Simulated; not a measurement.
Runs of the program on WAu. It takes space group F-43m (No. 216, cubic). The conventional cell has a = 5.496 Å, b = 5.496 Å, c = 5.496 Å, α = 90.00°, β = 90.00°, γ = 90.00°. W (site symmetry -43m) has 4 Au at 2.38 Å as nearest neighbours. Au (site symmetry -43m) has 4 W at 2.38 Å as nearest neighbours. The cell was built by a generator and needn't be a form met in nature.

```csv
task,level,spin,cell,k mesh,smearing,points for each segment of the path,gap on the mesh (eV),pressure (GPa),relaxed volume (Å³/atom)
band structure,PBE,off,as given,8 × 8 × 8,fermi-dirac 0.05 eV,14,none,32.7,-
band structure,LDA,"SOC, no magnetisation",as given,6 × 6 × 6,fermi-dirac 0.05 eV,14,none,21.7,-
band structure,PBEsol,off,as given,8 × 8 × 8,fermi-dirac 0.05 eV,14,none,26.2,-
relaxation of cell and atoms,LDA,off,relaxed,8 × 8 × 8,fermi-dirac 0.05 eV,-,none,0.0,23.23
band structure,PBE,"SOC, no magnetisation",as given,6 × 6 × 6,fermi-dirac 0.05 eV,14,none,32.1,-
band structure,LDA,off,as given,8 × 8 × 8,fermi-dirac 0.05 eV,14,none,(a),-
relaxation of cell and atoms,PBEsol,off,relaxed,8 × 8 × 8,fermi-dirac 0.05 eV,-,none,0.0,(b)
relaxation of cell and atoms,PBE,off,relaxed,8 × 8 × 8,fermi-dirac 0.05 eV,-,none,0.0,24.63
single point,PBE,off,as given,8 × 8 × 8,gaussian 0.011 eV,-,none,32.7,-
```

Alike in all rows: potentials or basis built-in PAW; cutoff (eV) 420.

Q: Fill in the values left out.

A: (a) 22.3; (b) 23.72.

Caveats: the PAW data sets come from PBE, with cores solved anew for the run's functional, which leaves a small shift of forces and pressure (some runs); the pressure on the cell as given is tens of GPa (some runs); spin-orbit coupling is left out, which moves the levels of the heavy elements (some runs); so large a pressure means that the cell lies far from this level's equilibrium, or that cutoff or potentials fall short (some runs); the plane-wave basis is chosen anew once the cell has moved, so the energies of steps on either side of that aren't comparable (some runs); the volume moved by over 15 % (some runs).

A k mesh can miss the band edges, and rows without SOC leave out spin-orbit coupling on Au, W.

A gap of «none» marks a metal or a gap under the smearing width.

Time and hardware: 9 timed runs behind this (inputs of 2 atoms) needed 1.4 to 15 s of wall time each (median 6.2 s), on 2 threads of Arm Neoverse V2. For example: PBE single point, 1.4 s; PBE band structure, 3.8 s; LDA band structure, 5.3 s; LDA cell relaxation, 6.4 s; PBE cell relaxation, 8.8 s; PBE band structure with spin-orbit coupling, 15 s. Launch command: `dft run input.yaml --threads 2 --pin off --max-ram 5632MiB --backend cpu --events-out ev --progress --plain --runs-dir out`. Each time covers all that its run computed. The hosts were shared, and the program was a development build.
